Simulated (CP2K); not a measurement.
# TiO2 (SMILES [O]=[Ti]=[O]): GFN1-xTB

What is the energy change on altering one bond length of TiO2 at GFN1-xTB? 

The calculation is run with CP2K 2026.2.

3 further runs of the same task are left out: 1 that didn't finish, 2 set aside as unsound or not needed.

## 1. The molecule

TiO2 has 3 atoms, charge 0, and is taken as a singlet. As SMILES, `[O]=[Ti]=[O]`. The shape comes from GFN2-xTB, which is rough for such elements, and wasn't checked as a minimum.

Bond lengths: Ti1–O2 1.630 Å, Ti1–O3 1.630 Å. Angles: O2–Ti1–O3 113.6°.

## 2. Energy and gradient at GFN1-xTB

Contents of job.inp:

```
&GLOBAL
 PROJECT job
 RUN_TYPE ENERGY_FORCE
 PRINT_LEVEL MEDIUM
&END GLOBAL

&FORCE_EVAL
 METHOD QUICKSTEP
 &DFT
  &QS
   METHOD XTB
   EPS_DEFAULT 1.0E-10
   &XTB
    GFN_TYPE 1
    CHECK_ATOMIC_CHARGES F
   &END XTB
  &END QS
  &POISSON
   PERIODIC NONE
   POISSON_SOLVER ANALYTIC
  &END POISSON
  &SCF
   SCF_GUESS ATOMIC
   EPS_SCF 1.0E-06
   MAX_SCF 30
   &OT
    MINIMIZER CG
    PRECONDITIONER FULL_SINGLE_INVERSE
   &END OT
   &OUTER_SCF
    EPS_SCF 1.0E-06
    MAX_SCF 8
   &END OUTER_SCF
  &END SCF
  &PRINT
   &MOMENTS
    PERIODIC F
    REFERENCE COM
    MAX_MOMENT 1
   &END MOMENTS
   &MO_CUBES
    NLUMO 1
    NHOMO -1
    WRITE_CUBE F
   &END MO_CUBES
   &HIRSHFELD OFF
   &END HIRSHFELD
  &END PRINT
 &END DFT
 &SUBSYS
  &CELL
   ABC 18.7 16 16.9
   PERIODIC NONE
  &END CELL
  &COORD
   Ti     0.004550    -0.005680    -0.594650
   O      1.361390    -0.020020     0.307930
   O     -1.365930     0.025690     0.286720
  &END COORD
  &TOPOLOGY
   &CENTER_COORDINATES
   &END CENTER_COORDINATES
  &END TOPOLOGY
 &END SUBSYS
 &PRINT
  &FORCES ON
  &END FORCES
 &END PRINT
&END FORCE_EVAL
```

Started as:

```bash
$ OMP_NUM_THREADS=1 cp2k.psmp job.inp > job.out
```

Standard output, shortened:

```text
CP2K| version string:                                       CP2K version 2026.2
[...]
 GLOBAL| Method name                                                        CP2K
[...]
 GLOBAL| Run type                                                   ENERGY_FORCE
[...]
                             - Atoms:                                          3
[...]
                             - Spherical basis functions:                     17
[...]
 Number of electrons:                                                         16
[...]
     1 OT CG       0.80E-01    0.0     0.86605824        -7.8906856136 -7.89E+00
[...]
     7 OT CG       0.14E+00    0.0     0.00000042       -10.6061964640 -1.92E-11
  *** SCF run converged in     7 steps ***
[...]
 TB_DIPOLE| Moment [Debye]          0.03253284      -0.04059848      -4.25279924
 TB_DIPOLE| Derivative [a.u.]       0.00000000       0.00000000       0.00000000
[...]
 ENERGY| Total FORCE_EVAL ( QS ) energy [hartree]            -10.606196463982108
 FORCES| Atomic forces [hartree/bohr]
 FORCES|   Atom     x               y               z               |f|
 FORCES|      1 -1.67524421E-04  1.80920906E-04  1.89116479E-02   1.89132553E-02
 FORCES|      2 -3.97399925E-03 -2.23815799E-05 -9.47988212E-03   1.02791700E-02
 FORCES|      3  4.14152367E-03 -1.58539326E-04 -9.43176582E-03   1.03022114E-02
 FORCES| Sum     5.03069808E-17  1.08420217E-19  6.76542156E-17
 FORCES| Total atomic force                                       8.43083445E-17
[...]
```

It took 0.97 s on 1 thread of Arm Neoverse N1, shared host; peak memory 0.15 GiB.

## 3. The distorted shape at the same level

Contents of gas.inp:

```
&GLOBAL
    PROJECT_NAME gas
    RUN_TYPE ENERGY_FORCE
    PRINT_LEVEL MEDIUM
&END GLOBAL

&FORCE_EVAL
    METHOD Quickstep
    &DFT
        CHARGE 0
        MULTIPLICITY 1
        &QS
            METHOD XTB
            EPS_DEFAULT 1.0E-10
            &XTB
                GFN_TYPE 1
                CHECK_ATOMIC_CHARGES F
            &END XTB
        &END QS
        &POISSON
            PERIODIC NONE
            POISSON_SOLVER ANALYTIC
        &END POISSON
        &SCF
            SCF_GUESS ATOMIC
            EPS_SCF 1.0E-06
            MAX_SCF 30
            &OT ON
                MINIMIZER CG
                PRECONDITIONER FULL_SINGLE_INVERSE
            &END OT
            &OUTER_SCF
                EPS_SCF 1.0E-06
                MAX_SCF 8
            &END OUTER_SCF
        &END SCF
        # extra output
        &PRINT
            &MOMENTS
                PERIODIC F
                REFERENCE COM
                MAX_MOMENT 1
            &END MOMENTS
            &MO_CUBES
                NLUMO 1
                NHOMO -1
                WRITE_CUBE F
            &END MO_CUBES
            &HIRSHFELD OFF
            &END HIRSHFELD
        &END PRINT
    &END DFT
    &SUBSYS
        # vacuum box
        &CELL
            ABC [angstrom] 19 16.1 17.1
            PERIODIC NONE
        &END CELL
        &COORD
            Ti     0.278668    -0.011955    -0.770938
            O      1.635508    -0.026295     0.131642
            O     -1.365930     0.025690     0.286720
        &END COORD
        &TOPOLOGY
            &CENTER_COORDINATES
            &END CENTER_COORDINATES
        &END TOPOLOGY
    &END SUBSYS
    &PRINT
        &FORCES ON
        &END FORCES
    &END PRINT
&END FORCE_EVAL
```

Started as:

```bash
$ OMP_NUM_THREADS=1 cp2k.psmp -i gas.inp > gas.out 2>&1
```

Standard output, shortened:

```text
CP2K| version string:                                       CP2K version 2026.2
[...]
 GLOBAL| Method name                                                        CP2K
[...]
 GLOBAL| Run type                                                   ENERGY_FORCE
[...]
                             - Atoms:                                          3
[...]
                             - Spherical basis functions:                     17
[...]
 Number of electrons:                                                         16
[...]
     1 OT CG       0.80E-01    0.0     0.86052797        -7.6337624195 -7.63E+00
[...]
     9 OT CG       0.11E+00    0.0     0.00000053       -10.5647158001 -7.57E-12
  *** SCF run converged in     9 steps ***
[...]
 TB_DIPOLE| Moment [Debye]          0.82986855      -0.05905281      -4.78704956
 TB_DIPOLE| Derivative [a.u.]       0.00000000       0.00000000       0.00000000
[...]
 ENERGY| Total FORCE_EVAL ( QS ) energy [hartree]            -10.564715800093769
 FORCES| Atomic forces [hartree/bohr]
 FORCES|   Atom     x               y               z               |f|
 FORCES|      1 -6.43525675E-02  1.70389113E-03  6.58985319E-02   9.21236815E-02
 FORCES|      2 -1.35725124E-02  1.08582198E-04 -1.27301883E-02   1.86086694E-02
 FORCES|      3  7.79250799E-02 -1.81247333E-03 -5.31683436E-02   9.43529326E-02
 FORCES| Sum     2.77555756E-17  1.08420217E-18  3.46944695E-17
 FORCES| Total atomic force                                       4.44438262E-17
[...]
```

Wall time 1 s (1 thread of Arm Neoverse N1, shared host); peak memory 0.15 GiB.

## 4. Summary of results

At GFN1-xTB:

```
                                                          quantity         value
                                         first shape: total energy  -10.60620 Eh
            first shape: dipole moment (from atomic charges alone)        4.25 D
                                          first shape: HOMO energy     -13.88 eV
                                    first shape: dispersion energy  -1.22 kJ/mol
                             first shape: largest force on an atom    0.973 eV/Å
                                     distorted shape: total energy  -10.56472 Eh
        distorted shape: dipole moment (from atomic charges alone)        4.86 D
                                      distorted shape: HOMO energy     -13.31 eV
                                distorted shape: dispersion energy  -1.21 kJ/mol
                         distorted shape: largest force on an atom    4.852 eV/Å
energy change with the Ti1–O3 bond stretched from 1.630 to 1.956 Å      1.129 eV
```

In words: With the Ti1–O3 bond stretched from 1.630 to 1.956 Å the energy rises by 1.13 eV (109 kJ/mol). The first shape isn't relaxed at this level, so the change isn't measured from a minimum. The largest force (first shape) is 0.97 eV/Å: the shape isn't a stationary point for this species at this level. The dipole (first shape) comes from point charges on the atoms alone, without atomic dipoles, so it is partial. The dipole (distorted shape) comes from point charges on the atoms alone, without atomic dipoles, so it is partial.
